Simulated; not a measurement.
# Yb2Mo2O7 (Fd-3m): the volume at zero pressure, part 2 of 2

Aim: the volume at which the pressure of Yb2Mo2O7 (Fd-3m) vanishes.

DFT r²SCAN, scalar-relativistic, plane waves, PAW. The steps go on from the part before.

**4. Volume adjusted, run 3**

Contents of input.yaml:

```yaml
crystal:
  lattice:
    - [0.0, 5.1091208372, 5.1091208372]
    - [5.1091208372, 0.0, 5.1091208372]
    - [5.1091208372, 5.1091208372, 0.0]
  atoms:
    - { symbol: Yb, position: [0.125, 0.125, 0.125] }
    - { symbol: Yb, position: [0.625, 0.125, 0.125] }
    - { symbol: Yb, position: [0.125, 0.125, 0.625] }
    - { symbol: Yb, position: [0.125, 0.625, 0.125] }
    - { symbol: Mo, position: [0.625, 0.625, 0.625], spin: 1.06 }
    - { symbol: Mo, position: [0.125, 0.625, 0.625], spin: 1.06 }
    - { symbol: Mo, position: [0.625, 0.625, 0.125], spin: 1.06 }
    - { symbol: Mo, position: [0.625, 0.125, 0.625], spin: 1.06 }
    - { symbol: O, position: [0.0, 0.0, 0.0] }
    - { symbol: O, position: [0.25, 0.25, 0.25] }
    - { symbol: O, position: [0.2953670821, 0.2953670821, 0.7046329179] }
    - { symbol: O, position: [0.5453670821, 0.5453670821, 0.9546329179] }
    - { symbol: O, position: [0.7046329179, 0.2953670821, 0.7046329179] }
    - { symbol: O, position: [0.7046329179, 0.2953670821, 0.2953670821] }
    - { symbol: O, position: [0.2953670821, 0.7046329179, 0.7046329179] }
    - { symbol: O, position: [0.2953670821, 0.7046329179, 0.2953670821] }
    - { symbol: O, position: [0.7046329179, 0.7046329179, 0.2953670821] }
    - { symbol: O, position: [0.9546329179, 0.5453670821, 0.5453670821] }
    - { symbol: O, position: [0.5453670821, 0.9546329179, 0.9546329179] }
    - { symbol: O, position: [0.9546329179, 0.9546329179, 0.5453670821] }
    - { symbol: O, position: [0.9546329179, 0.5453670821, 0.9546329179] }
    - { symbol: O, position: [0.5453670821, 0.9546329179, 0.5453670821] }
basis:
  ecutwfc: 500
  ecutrho_ratio: 4
kpoints:
  mp_grid: { grid: [4, 4, 4] }
hamiltonian:
  xc: r2scan
scf:
  occupations: { method: gaussian, width: 0.05 }
output:
  forces: true
  stress: true
  eigenvalues: true
  populations: true
magnetization:
  spin_polarized: true
relax:
  f_tol: 0.04
  max_steps: 40
```

Started as:

```
> dft run input.yaml --threads 8 --pin off --max-ram 22528MiB --backend cpu --events-out ev --progress --plain --runs-dir out
```

The program printed:

```text
[... 1 line left out ...]
Warning: RAYON_NUM_THREADS=8 ignored (pool sized by the plan → 8); use --threads N
Yb: projections on atomic orbitals take those of the free atom [Kr 4d10] 4f14 5s2 5p6 5d0 6s2, of charge +0.00 (hamiltonian.pseudopotentials.projection_atoms); the dataset's partial waves leave at most 1.5e-4 of an orbital's norm unspanned inside its sphere
Engine: dft, aarch64-unknown-linux-gnu
Pseudopotentials: kind: paw
Pseudopotential: Yb, paw, valence charge 24, recommended cutoff 500 eV (meta_gga), Yb.paw
Pseudopotential: Mo, paw, valence charge 14, recommended cutoff 500 eV (meta_gga), Mo.paw
Pseudopotential: O, paw, valence charge 6, recommended cutoff 500 eV (meta_gga), O.paw
Functional definition: r2SCAN
  parameter k0 = 0.174
  parameter k1 = 0.065
  parameter a1 = 4.9479
  exchange = r2scan_x(k0 = k0, k1 = k1, a1 = a1)
  correlation = r2scan_c
Crystal: 22 atoms, lattice volume = 266.728 Å³
Basis set: ecut = 500 eV, 6855 PW (Γ), exchange–correlation on 216×216×216 points (64 copies of the dense FFT grid, shifted against one another)
Bands: 145, of which v1, the nominal top of the filled ones, is band 118 counted from 1 (117 counted from 0)
Symmetry: 48 space group operations
Space group: Fd-3m (ITA 227), of the structure as read, at distance tolerance 6.4e-5 Å
Magnetic group: BNS 227.128 (UNI 1630), of the structure as read, at distance tolerance 6.4e-5 Å
k-points: 8 of 64
Non-local potential: Yb, projectors of the file, l = 0: 3, l = 1: 2, l = 2: 2, l = 3: 3
Non-local potential: Mo, projectors of the file, l = 0: 3, l = 1: 2, l = 2: 2, l = 3: 1
Non-local potential: O, projectors of the file, l = 0: 2, l = 1: 2, l = 2: 1
PAW form: soft (Blöchl's): semilocal exchange-correlation on the pseudo side does not see the compensation charge
PAW frozen core: Yb, regenerated for the run's functional (the file was generated under x = pbe(κ = 0.804, μ = 0.2195149727645171), c = pbe(β = 0.06672455060314922))
PAW frozen core: Mo, regenerated for the run's functional (the file was generated under x = pbe(κ = 0.804, μ = 0.2195149727645171), c = pbe(β = 0.06672455060314922))
PAW frozen core: O, regenerated for the run's functional (the file was generated under x = pbe(κ = 0.804, μ = 0.2195149727645171), c = pbe(β = 0.06672455060314922))
PAW one-centre angular grid: Yb, 2702 points (default); XC on 160 Gauss nodes
PAW one-centre angular grid: Mo, 590 points (default); XC on 160 Gauss nodes
PAW one-centre angular grid: O, 302 points (default); XC on 160 Gauss nodes
Initial density: superposition of atomic densities (chi_scale 0.1, normalization cell, long waves kept (reshape's long-wave potential 0.47 eV rms))
Starting moments: Σ|m| = 4.24 μB on 4 of 22 sites
Initial wavefunctions: pseudopotential atomic-orbital guess
Functional: x = r2scan, c = r2scan; τ floored in thin density (d = 2e-4 eV/Å³)
SCF iter   1: F=—  HF=-83092.290101 eV  |F-HF|=—  |Δ(HF+E_count)|=         —  Δρ=1.22e-1 (↑1.22e-1 ↓7.42e-2)  dr2=1.02e2  dr2_τ=1.56e0  dr2_m=4.31e0  M=2.944 μB ∫|m|=8.380 μB  β_m=0.98  ethr=3.10e-3  ⟨swp⟩=6.5  Hψ=9759  notcnv=0
Mixer restart at iter 1: flushing history
preconditioner: auto → Kerker (q_TF=auto, 2.673 Å⁻¹)  [metal: Δε(μ)=0.002 eV  Ē_g=12.226 eV  σ=0.050 eV  W_gap=0.02  n_scr=64 (ndim 8)  ℏωp=31.8 eV  f_vac=0.000  D(μ)=57.61/eV (n_scr^D=1066)]
spin=Collinear: Kerker preconditioning applied to the charge; magnetization (m = ρ↑ − ρ↓) channel mixes plain (no charge-response kernel on spin).
SCF iter   2: F=—  HF=-83086.931497 eV  |F-HF|=—  |Δ(HF+E_count)|=    5.36e0  Δρ=5.67e-2 (↑5.67e-2 ↓4.41e-2)  dr2=3.96e1  dr2_τ=2.06e-1  dr2_m=4.46e-1  M=3.800 μB ∫|m|=10.185 μB  β_m=0.30  ethr=3.10e-3  ⟨swp⟩=4.9  Hψ=5535  notcnv=0  defer=266  κ⁻¹=1.0e0(r=1)
SCF iter   3: F=—  HF=-83078.889093 eV  |F-HF|=—  |Δ(HF+E_count)|=    8.04e0  Δρ=3.95e-2 (↑2.37e-2 ↓3.95e-2)  dr2=1.95e1  dr2_τ=8.30e-2  dr2_m=4.22e-1  M=3.988 μB ∫|m|=11.386 μB  β_m=0.30  ethr=3.10e-3  ⟨swp⟩=3.1  Hψ=4560  notcnv=0  defer=257  κ⁻¹=1.0e-1(r=2)
[... 69 lines left out ...]
  E_aug_tail   = 0.014466  (compensation charges beyond the density's cutoff)
  E_vtau       = 219.044895  (kinetic-family band-sum trace: ∫τ·v_τ [+ j·A + Jᵃ·Aᵃ] dr)
  E_ewald      = -26877.010327
  E_core_change = 2.064838  (= ΣΔE_core)
  E_smearing   = -0.046219  (= −TS)
  E_closure    = 0.000000  (closes the sum)
  Σ components = -83077.889881   (vs F -83077.889881, Δ=0.00e0)
--- Forces (eV/Å), atoms counted from 1 ---
  atom   1  Yb     0.00000000    -0.00000000     0.00000000
  atom   2  Yb     0.00000000    -0.00000000    -0.00000000
  atom   3  Yb     0.00000000    -0.00000000    -0.00000000
  atom   4  Yb     0.00000000    -0.00000000    -0.00000000
  atom   5  Mo     0.00000000    -0.00000000    -0.00000000
  atom   6  Mo     0.00000000    -0.00000000     0.00000000
  atom   7  Mo     0.00000000    -0.00000000    -0.00000000
  atom   8  Mo     0.00000000    -0.00000000    -0.00000000
  atom   9  O      0.00000000    -0.00000000    -0.00000000
  atom  10  O     -0.00000000    -0.00000000     0.00000000
  atom  11  O     -0.00000000     0.00000000     0.00259601
  atom  12  O      0.00000000    -0.00000000     0.00259601
  atom  13  O      0.00000000    -0.00259601    -0.00000000
  atom  14  O      0.00259601     0.00000000     0.00000000
  atom  15  O     -0.00259601    -0.00000000     0.00000000
  atom  16  O      0.00000000     0.00259601    -0.00000000
  atom  17  O     -0.00000000    -0.00000000    -0.00259601
  atom  18  O      0.00259601     0.00000000    -0.00000000
  atom  19  O     -0.00259601    -0.00000000    -0.00000000
  atom  20  O      0.00000000     0.00000000    -0.00259601
  atom  21  O      0.00000000    -0.00259601     0.00000000
  atom  22  O     -0.00000000     0.00259601     0.00000000
  max |Σ_I F_I| component: 1.07e-17 eV/Å
--- Stress (GPa, compression-positive) ---
        1.082685      -0.000000      -0.000000
       -0.000000       1.082685      -0.000000
        0.000000      -0.000000       1.082685
  P = ⅓ Tr σ = 1.0827 GPa (10.827 kbar)
--- Band table (eV; the first three rows and the last of 16) ---
[... 4 lines left out ...]
--- Relaxed structure (3 steps of the walk, 3 accepted, 0 SCFs on fresh bases) ---
  F+E_penalty+E_count = -83077.88988108 eV   max|allowed force component| = 2.595e-3 eV/Å
  atoms:
    - { symbol: Yb, position: [0.125, 0.125, 0.125] }
    - { symbol: Yb, position: [0.625, 0.125, 0.125] }
    - { symbol: Yb, position: [0.125, 0.125, 0.625] }
    - { symbol: Yb, position: [0.125, 0.625, 0.125] }
    - { symbol: Mo, position: [0.625, 0.625, 0.625] }
    - { symbol: Mo, position: [0.125, 0.625, 0.625] }
    - { symbol: Mo, position: [0.625, 0.625, 0.125] }
    - { symbol: Mo, position: [0.625, 0.125, 0.625] }
    - { symbol: O, position: [1.6590896912128715e-19, 6.559191802469504e-20, -8.874200673929308e-20] }
    - { symbol: O, position: [0.25, 0.25, 0.25] }
    - { symbol: O, position: [0.29256580148673544, 0.29256580148673544, 0.7074341985132648] }
    - { symbol: O, position: [0.5425658014867355, 0.5425658014867355, 0.9574341985132647] }
    - { symbol: O, position: [0.7074341985132646, 0.2925658014867356, 0.7074341985132645] }
    - { symbol: O, position: [0.7074341985132648, 0.29256580148673544, 0.2925658014867355] }
    - { symbol: O, position: [0.2925658014867356, 0.7074341985132646, 0.7074341985132645] }
    - { symbol: O, position: [0.29256580148673544, 0.7074341985132648, 0.2925658014867355] }
    - { symbol: O, position: [0.7074341985132646, 0.7074341985132646, 0.2925658014867356] }
    - { symbol: O, position: [0.9574341985132647, 0.5425658014867355, 0.5425658014867355] }
    - { symbol: O, position: [0.5425658014867356, 0.9574341985132646, 0.9574341985132645] }
    - { symbol: O, position: [0.9574341985132646, 0.9574341985132646, 0.5425658014867356] }
    - { symbol: O, position: [0.9574341985132646, 0.5425658014867356, 0.9574341985132645] }
    - { symbol: O, position: [0.5425658014867355, 0.9574341985132647, 0.5425658014867355] }
--- Löwdin populations: 22 sites ---
  site symbol       q [e]    m [muB]
     0     Yb     23.1506    -0.6019
     1     Yb     23.1506    -0.6019
     2     Yb     23.1506    -0.6019
     3     Yb     23.1506    -0.6019
     4     Mo     12.4329     1.5748
     5     Mo     12.4329     1.5748
     6     Mo     12.4329     1.5748
     7     Mo     12.4329     1.5748
     8      O      6.6179    -0.0517
     9      O      6.6179    -0.0517
    10      O      6.6410     0.0127
    11      O      6.6410     0.0127
    12      O      6.6410     0.0127
    13      O      6.6410     0.0127
    14      O      6.6410     0.0127
    15      O      6.6410     0.0127
    16      O      6.6410     0.0127
    17      O      6.6410     0.0127
    18      O      6.6410     0.0127
    19      O      6.6410     0.0127
    20      O      6.6410     0.0127
    21      O      6.6410     0.0127
  spilling = 0.003126 (of n_electrons = 236.000000)
```

It took 3.4 min on 8 threads of Arm Neoverse N1, shared host; peak memory 2.9 GiB.

How the relaxation went:

```
step  energy from step 1 (meV/atom)  largest force component (eV/Å)
   1                            0.0                           0.323
   2                           -2.4                           0.072
   3                           -2.5                           0.003
```

Step 1 is the start. The run keeps the 48 symmetry operations that it found, so it can't reach a distortion that breaks them.

Result: volume 12.124 Å³/atom, pressure 1.08 GPa, a metal on this mesh, spin moments in the atoms' spheres Yb -0.65; Mo 0.95 μB.

**5. A new volume, run 4**

Contents of input.yaml:

```yaml
crystal:
  lattice:
    - [0.0, 5.1190396552, 5.1190396552]
    - [5.1190396552, 0.0, 5.1190396552]
    - [5.1190396552, 5.1190396552, 0.0]
  atoms:
    - { symbol: Yb, position: [0.125, 0.125, 0.125] }
    - { symbol: Yb, position: [0.625, 0.125, 0.125] }
    - { symbol: Yb, position: [0.125, 0.125, 0.625] }
    - { symbol: Yb, position: [0.125, 0.625, 0.125] }
    - { symbol: Mo, position: [0.625, 0.625, 0.625], spin: 1.05 }
    - { symbol: Mo, position: [0.125, 0.625, 0.625], spin: 1.05 }
    - { symbol: Mo, position: [0.625, 0.625, 0.125], spin: 1.05 }
    - { symbol: Mo, position: [0.625, 0.125, 0.625], spin: 1.05 }
    - { symbol: O, position: [0.0, 0.0, 0.0] }
    - { symbol: O, position: [0.25, 0.25, 0.25] }
    - { symbol: O, position: [0.2925658015, 0.2925658015, 0.7074341985] }
    - { symbol: O, position: [0.5425658015, 0.5425658015, 0.9574341985] }
    - { symbol: O, position: [0.7074341985, 0.2925658015, 0.7074341985] }
    - { symbol: O, position: [0.7074341985, 0.2925658015, 0.2925658015] }
    - { symbol: O, position: [0.2925658015, 0.7074341985, 0.7074341985] }
    - { symbol: O, position: [0.2925658015, 0.7074341985, 0.2925658015] }
    - { symbol: O, position: [0.7074341985, 0.7074341985, 0.2925658015] }
    - { symbol: O, position: [0.9574341985, 0.5425658015, 0.5425658015] }
    - { symbol: O, position: [0.5425658015, 0.9574341985, 0.9574341985] }
    - { symbol: O, position: [0.9574341985, 0.9574341985, 0.5425658015] }
    - { symbol: O, position: [0.9574341985, 0.5425658015, 0.9574341985] }
    - { symbol: O, position: [0.5425658015, 0.9574341985, 0.5425658015] }
basis:
  ecutwfc: 500
  ecutrho_ratio: 4
kpoints:
  mp_grid: { grid: [4, 4, 4] }
hamiltonian:
  xc: r2scan
scf:
  occupations: { method: gaussian, width: 0.05 }
output:
  forces: true
  stress: true
  eigenvalues: true
  populations: true
magnetization:
  spin_polarized: true
relax:
  f_tol: 0.01
  max_steps: 40
```

Started as:

```
> dft run input.yaml --threads 8 --pin off --max-ram 22528MiB --backend cpu --events-out ev --progress --plain --runs-dir out
```

The program printed, shortened:

```text
Warning: output.stress: scf.convergence.dr2_threshold = 1e-7 eV (the SCF's general default) is looser than the 2.2e-9 eV advised for a printed stress (1e-10 eV for each atom of the cell: 22). What an SCF threshold leaves in a stress goes as its square root, and in the free energy as the [...]
Warning: RAYON_NUM_THREADS=8 ignored (pool sized by the plan → 8); use --threads N
Yb: projections on atomic orbitals take those of the free atom [Kr 4d10] 4f14 5s2 5p6 5d0 6s2, of charge +0.00 (hamiltonian.pseudopotentials.projection_atoms); the dataset's partial waves leave at most 1.5e-4 of an orbital's norm unspanned inside its sphere
[...]
Pseudopotentials: kind: paw
Pseudopotential: Yb, paw, valence charge 24, recommended cutoff 500 eV (meta_gga), Yb.paw
Pseudopotential: Mo, paw, valence charge 14, recommended cutoff 500 eV (meta_gga), Mo.paw
Pseudopotential: O, paw, valence charge 6, recommended cutoff 500 eV (meta_gga), O.paw
Functional definition: r2SCAN
[...]
Crystal: 22 atoms, lattice volume = 268.284 Å³
[...]
    - { symbol: O, position: [0.9571389728152316, 0.9571389728152316, 0.5428610271847684] }
    - { symbol: O, position: [0.9571389728152316, 0.5428610271847684, 0.9571389728152315] }
    - { symbol: O, position: [0.5428610271847684, 0.9571389728152316, 0.5428610271847685] }
--- Löwdin populations: 22 sites ---
  site symbol       q [e]    m [muB]
     0     Yb     23.1461    -0.5997
     1     Yb     23.1461    -0.5997
     2     Yb     23.1461    -0.5997
     3     Yb     23.1461    -0.5997
     4     Mo     12.4307     1.5738
     5     Mo     12.4307     1.5738
     6     Mo     12.4307     1.5738
     7     Mo     12.4307     1.5738
     8      O      6.6205    -0.0512
     9      O      6.6205    -0.0512
    10      O      6.6426     0.0122
    11      O      6.6426     0.0122
    12      O      6.6426     0.0122
    13      O      6.6426     0.0122
    14      O      6.6426     0.0122
    15      O      6.6426     0.0122
    16      O      6.6426     0.0122
    17      O      6.6426     0.0122
    18      O      6.6426     0.0122
    19      O      6.6426     0.0122
    20      O      6.6426     0.0122
    21      O      6.6426     0.0122
  spilling = 0.003138 (of n_electrons = 236.000000)
```

Run time: 3 min. Hardware: 8 threads of Arm Neoverse N1, shared host; peak memory 2.9 GiB.

Step by step:

```
step  energy from step 1 (meV/atom)  largest force component (eV/Å)
   1                            0.0                           0.043
   2                            0.0                           0.008
   3                            0.0                           0.008
```

Step 1 is the start. The run keeps the 48 symmetry operations that it found, so it can't reach a distortion that breaks them.

In short: volume 12.195 Å³/atom, pressure -0.03 GPa, no gap, spin moments in the atoms' spheres Yb -0.65; Mo 0.96 μB.

**6. The runs together**

```
run  functional  volume (Å³/atom)  pressure (GPa)  energy from the first of its functional (meV/atom)  k mesh
  1         PBE            12.686           -0.13                                                 0.0   4×4×4
  2      r2SCAN            12.686           -6.65                                                 0.0   4×4×4
  3      r2SCAN            12.124            1.08                                               -10.4   4×4×4
  4      r2SCAN            12.195           -0.03                                               -10.7   4×4×4
```

The functional changes along the chain: a cheaper one finds the volume first.

**7. Results**

What follows sums up all 2 parts. Changes of volume or cell count from the first structure of part 1.

```
              quantity                                                                         value
                volume                                                                12.195 Å³/atom
              pressure                                                                     -0.03 GPa
     conventional cell  a = 10.238 Å, b = 10.238 Å, c = 10.238 Å, α = 90.00°, β = 90.00°, γ = 90.00°
       gap on the mesh                                                                  none (metal)
moments in the spheres                                                          Yb -0.65; Mo 0.96 μB
```

The volume went from 11.87 to 12.19 Å³/atom (+2.7 %), where 0.03 GPa is left. Only the order of the starting moments is followed; others weren't tried in this session. No U or exact exchange acts on the open f shell of Yb, so the metal found here may be the functional's error. Spin–orbit coupling is left out, though the cell holds Yb; it splits the 4f levels.
